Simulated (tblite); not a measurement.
# CH12OSSi5: the cost of one run

The runs use tblite 0.8.0 and PySCF 2.14.0, with density-fitted response routines of our own; the level of theory stands in each step. All values are computed, except where a source is named. Atoms are numbered from 0 throughout.

### 1 Starting geometry

20 atoms, charge 0, multiplicity 1; geometry from: force field or distance geometry start.

Bonds of the start (Å): C0–O1 1.40, O1–Si2 1.70, Si2–Si3 2.23, Si3–Si4 2.20, Si4–Si5 2.20, Si5–S6 2.15, S6–Si7 2.16, Si7–Si2 2.22, C0–H8 1.12, C0–H9 1.10, C0–H10 1.11, Si2–H11 1.46, Si3–H12 1.49, Si3–H13 1.48, Si4–H14 1.49, Si4–H15 1.46, Si5–H16 1.48, Si5–H17 1.48, Si7–H18 1.46, Si7–H19 1.47.

### 2 Optimising the geometry with GFN2-xTB

What the job is given:

```
{"job": {"kind": "relax", "xc": "GFN2-xTB", "basis": "xTB"}, "charge": 0, "multiplicity": 1}
C      3.557000     0.158000    -0.368700
O      2.515800    -0.241200     0.472300
Si     1.048800    -0.425900    -0.368400
Si    -0.027600     1.517900    -0.240700
Si    -2.194000     1.406200    -0.601300
Si    -3.161100    -0.512100    -0.107400
S     -1.958500    -2.223100    -0.599700
Si    -0.138500    -2.056600     0.550600
H      3.105500     0.624100    -1.278400
H      4.222800     0.856400     0.150800
H      4.115500    -0.761300    -0.645700
H      1.302600    -0.728600    -1.774500
H      0.272000     2.107000     1.096500
H      0.569800     2.399600    -1.261300
H     -2.834800     2.478400     0.202600
H     -2.459100     1.714700    -1.998500
H     -3.564400    -0.542100     1.321400
H     -4.417000    -0.677600    -0.868500
H      0.540500    -3.346400     0.433500
H     -0.500500    -1.736600     1.940400
```

Run with:

```sh
OMP_NUM_THREADS=1 python probes_run.py task.json out
```

The driver reads the jobs from task.json and runs them one after another.

Q: Estimate the wall time of this first job on 1 thread of Arm Neoverse N1, shared host.

About 5.5 s.
